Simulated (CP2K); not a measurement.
# GeH4S (SMILES [H][Ge]([H])([H])[SH]): a chain of runs

Aim: a structure relaxation (PM6), then the harmonic vibrations of GeH4S. 

The calculation is run with CP2K 2026.2.

2 further runs of the same task are left out: 1 that didn't finish, 1 set aside as unsound or not needed.

## (1) Starting point

GeH4S: 6 atoms, total charge 0, spin state singlet. As SMILES, `[H][Ge]([H])([H])[SH]`. The shape comes from GFN2-xTB, which is rough for such elements, and wasn't checked as a minimum. The run starts from this shape.

Bond lengths: Ge1–S2 2.194 Å, S2–H3 1.327 Å, Ge1–H4 1.492 Å, Ge1–H5 1.501 Å, Ge1–H6 1.501 Å. Angles: Ge1–S2–H3 94.3°, S2–Ge1–H4 107.2°, S2–Ge1–H5 110.9°, S2–Ge1–H6 110.5°, H4–Ge1–H5 109.9°, H4–Ge1–H6 109.6°, H5–Ge1–H6 108.7°.

## (2) A geometry optimisation at PM6 (run 1)

mol.inp reads:

```
&GLOBAL
  PROJECT mol
  RUN_TYPE GEO_OPT
  PRINT_LEVEL LOW
&END GLOBAL

&FORCE_EVAL
  METHOD Quickstep
  &DFT
    CHARGE 0
    MULTIPLICITY 1
    &QS
      METHOD PM6
      EPS_DEFAULT 1.0E-10
      &SE
        &COULOMB
          CUTOFF [angstrom] 50
          RC_RANGE [angstrom] 0
        &END COULOMB
        &EXCHANGE
          CUTOFF [angstrom] 50
          RC_RANGE [angstrom] 0
        &END EXCHANGE
      &END SE
    &END QS
    &POISSON
      PERIODIC NONE
      POISSON_SOLVER ANALYTIC
    &END POISSON
    &SCF
      SCF_GUESS ATOMIC
      EPS_SCF 1.0E-07
      MAX_SCF 80
      ADDED_MOS 4
      &DIAGONALIZATION
        ALGORITHM STANDARD
      &END DIAGONALIZATION
      &MIXING
        METHOD DIRECT_P_MIXING
        ALPHA 0.4
      &END MIXING
    &END SCF
    &PRINT
      &MOMENTS
        PERIODIC F
        REFERENCE COM
        MAX_MOMENT 1
      &END MOMENTS
      &MULLIKEN OFF
      &END MULLIKEN
      &HIRSHFELD OFF
      &END HIRSHFELD
    &END PRINT
  &END DFT
  &SUBSYS
    &CELL
      ABC [angstrom] 10.7 10.4 10.9
      PERIODIC NONE
    &END CELL
    &COORD
      Ge     0.201110    -0.010780    -0.503070
      S      0.260440     0.021500     1.690160
      H     -1.059390     0.053950     1.826060
      H      1.614000    -0.023310    -0.982370
      H     -0.508420     1.199120    -1.038330
      H     -0.507750    -1.240490    -0.992450
    &END COORD
    &TOPOLOGY
      &CENTER_COORDINATES
      &END CENTER_COORDINATES
    &END TOPOLOGY
  &END SUBSYS
&END FORCE_EVAL

&MOTION
  &GEO_OPT
    OPTIMIZER LBFGS
    MAX_ITER 100
    MAX_FORCE 1.0E-04
    RMS_FORCE 6.7E-05
  &END GEO_OPT
  &PRINT
    &TRAJECTORY
      &EACH
        GEO_OPT 1
      &END EACH
    &END TRAJECTORY
    &FORCES ON
      &EACH
        GEO_OPT 1
      &END EACH
    &END FORCES
    &RESTART OFF
    &END RESTART
    &RESTART_HISTORY OFF
    &END RESTART_HISTORY
  &END PRINT
&END MOTION
```

Command:

```console
$ OMP_NUM_THREADS=1 cp2k.psmp mol.inp > mol.out
```

The log of the run:

```text
CP2K| version string:                                       CP2K version 2026.2
[...]
 GLOBAL| Method name                                                        CP2K
[...]
 GLOBAL| Run type                                                        GEO_OPT
[...]
                             - Atoms:                                          6
[...]
                             - Spherical basis functions:                     17
[...]
 Number of electrons:                                                         14
[...]
     1 P_Mix/Diag. 0.40E+00    0.0     0.92613934        -8.6990394732 -8.70E+00
[...]
  *** SCF run converged in    24 steps ***
[...]
 ENERGY| Total FORCE_EVAL ( QS ) energy [hartree]            -11.348741431871298
[...]
 OPT| Step number                                                              1
[...]
 OPT| Total energy [hartree]                                      -11.3506836563
[...]
 OPT| Step number                                                             12
[...]
 OPT| Total energy [hartree]                                      -11.3524339395
[...]
 OPT| Step number                                                             13
[...]
 OPT| Total energy [hartree]                                      -11.3524341090
[...]
 ***                    GEOMETRY OPTIMIZATION COMPLETED                      ***
[...]
    18 DIIS/Diag.  0.76E-07    0.0     0.00000007       -11.3524341090 -5.68E-14
  *** SCF run converged in    18 steps ***
  Core-core repulsion energy [eV]:                            390.44951632142556
  Core Hamiltonian energy [eV]:                              -459.50450924764215
  Two-electron integral energy [eV]:                         -479.72089863882513
  Electronic energy [eV]:                                    -699.36495856705471
  Total energy [eV]:                                         -308.91544224562915
  Atomic reference energy [eV]:                               309.20133933558128
  Heat of formation [kcal/mol]:                                 6.59294404020022
[...]
 SE_DIPOLE| Moment [Debye]          1.01903158       0.01552232       2.07022824
 SE_DIPOLE| Derivative [a.u.]       0.00000000       0.00000000       0.00000000
 ENERGY| Total FORCE_EVAL ( QS ) energy [hartree]            -11.352434108976755
[...]
```

It took 1.2 s on 1 thread of Arm Neoverse N1, shared host; peak memory 0.14 GiB.

Steps, from the record of the run:

| step | energy from the first frame kept (eV) | largest force (eV/Å) |
| --- | --- | --- |
| 1 | 0.0000 | 0.7939 |
| 2 | -0.0217 | 0.4029 |
| 3 | -0.0339 | 0.2896 |
| 4 | -0.0436 | 0.1098 |
| 5 | -0.0452 | 0.1740 |
| 6 | -0.0461 | 0.0650 |
| 7 | -0.0466 | 0.0486 |
| 8 | -0.0473 | 0.0432 |
| 9 | -0.0474 | 0.0319 |
| 10 | -0.0475 | 0.0261 |
| 11 | -0.0476 | 0.0208 |
| 12 | -0.0476 | 0.0064 |
| 13 | -0.0476 | 0.0040 |
| 14 | -0.0476 | 0.0040 |

After the run. Bond lengths: Ge1–S2 2.245 Å, S2–H3 1.352 Å, Ge1–H4 1.525 Å, Ge1–H5 1.523 Å, Ge1–H6 1.524 Å. Angles: Ge1–S2–H3 101.2°, S2–Ge1–H4 103.5°, S2–Ge1–H5 108.1°, S2–Ge1–H6 108.0°, H4–Ge1–H5 112.1°, H4–Ge1–H6 112.1°, H5–Ge1–H6 112.5°.

## (3) Vibrational wavenumbers at PM6 (run 2)

gas.inp reads:

```
&GLOBAL
 PROJECT gas
 RUN_TYPE VIBRATIONAL_ANALYSIS
 PRINT_LEVEL LOW
&END
&FORCE_EVAL
 METHOD Quickstep
 &DFT
  &QS
   METHOD PM6
   EPS_DEFAULT 1.0E-10
   &SE
    &COULOMB
     CUTOFF [angstrom] 50
     RC_RANGE [angstrom] 0
    &END
    &EXCHANGE
     CUTOFF [angstrom] 50
     RC_RANGE [angstrom] 0
    &END
   &END
  &END
  &POISSON
   PERIODIC NONE
   POISSON_SOLVER ANALYTIC
  &END
  &SCF
   SCF_GUESS ATOMIC
   EPS_SCF 1.0E-08
   MAX_SCF 80
   ADDED_MOS 4
   &DIAGONALIZATION
    ALGORITHM STANDARD
   &END
   &MIXING
    METHOD DIRECT_P_MIXING
    ALPHA 0.4
   &END
  &END
  &PRINT
   &MOMENTS
    PERIODIC F
    REFERENCE COM
    MAX_MOMENT 1
   &END
   &MULLIKEN OFF
   &END
   &HIRSHFELD OFF
   &END
  &END
 &END
 &SUBSYS
  &CELL
   ABC 10.8 10.5 11
   PERIODIC NONE
  &END
  &COORD
   Ge     5.269419     5.206495     4.476557
   S      5.314060     5.245209     6.720621
   H      3.993721     5.276281     7.010018
   H      6.744841     5.198293     4.091361
   H      4.558080     6.465314     3.996653
   H      4.556039     3.932507     4.041599
  &END
  &TOPOLOGY
   &CENTER_COORDINATES
   &END
  &END
 &END
&END
&VIBRATIONAL_ANALYSIS
 DX 0.005
 INTENSITIES T
 NPROC_REP 1
 &PRINT
  &PROGRAM_RUN_INFO ON
  &END
 &END
&END
```

Command:

```console
$ OMP_NUM_THREADS=1 cp2k.psmp -i gas.inp > gas.out 2>&1
```

The log of the run:

```text
CP2K| version string:                                       CP2K version 2026.2
[...]
 GLOBAL| Method name                                                        CP2K
[...]
 GLOBAL| Run type                                           VIBRATIONAL_ANALYSIS
[...]
                             - Atoms:                                          6
[...]
                             - Spherical basis functions:                     17
[...]
  Dipole moment [Debye]
    X=   -0.00036236 Y=   -0.00203871 Z=    0.00272323     Total=     0.00342105
 VIB|
[...]
 VIB|Frequency (cm^-1)  8.5244281323E+01    4.0843710684E+02    4.7035962059E+02
 VIB|IR int (KM/Mole)   2.3351232967E+01    7.2166192096E+00    1.7681258320E+00
[...]
 VIB|Frequency (cm^-1)  8.0743166194E+02    8.1250011965E+02    2.2605009746E+03
 VIB|IR int (KM/Mole)   7.8946137134E+00    2.3218663611E+00    4.4008803328E+01
[...]
 VIB|Frequency (cm^-1)  2.2612311448E+03    2.3529749249E+03    2.6861118032E+03
 VIB|IR int (KM/Mole)   3.5583023486E+01    8.2185352299E-01    1.2857104552E+02
[...]
```

Wall time 4.5 s (1 thread of Arm Neoverse N1, shared host); peak memory 0.14 GiB.

## (4) Outcome

| quantity | value |
| --- | --- |
| run 1, PM6: total energy at the end | -11.35243 Eh |
| run 1, PM6: dipole moment | 2.31 D |
| run 1, PM6: heat of formation | 6.6 kcal/mol |
| run 2, PM6: lowest harmonic wavenumber | 85 cm⁻¹ |
| run 2, PM6: highest harmonic wavenumber | 2686 cm⁻¹ |
| run 2, PM6: zero-point energy | 84.5 kJ/mol |

**Reading.** The optimisation (run 1, PM6) took 13 steps. All 12 modes (run 2, PM6) are real, so the shape is a minimum at this level.
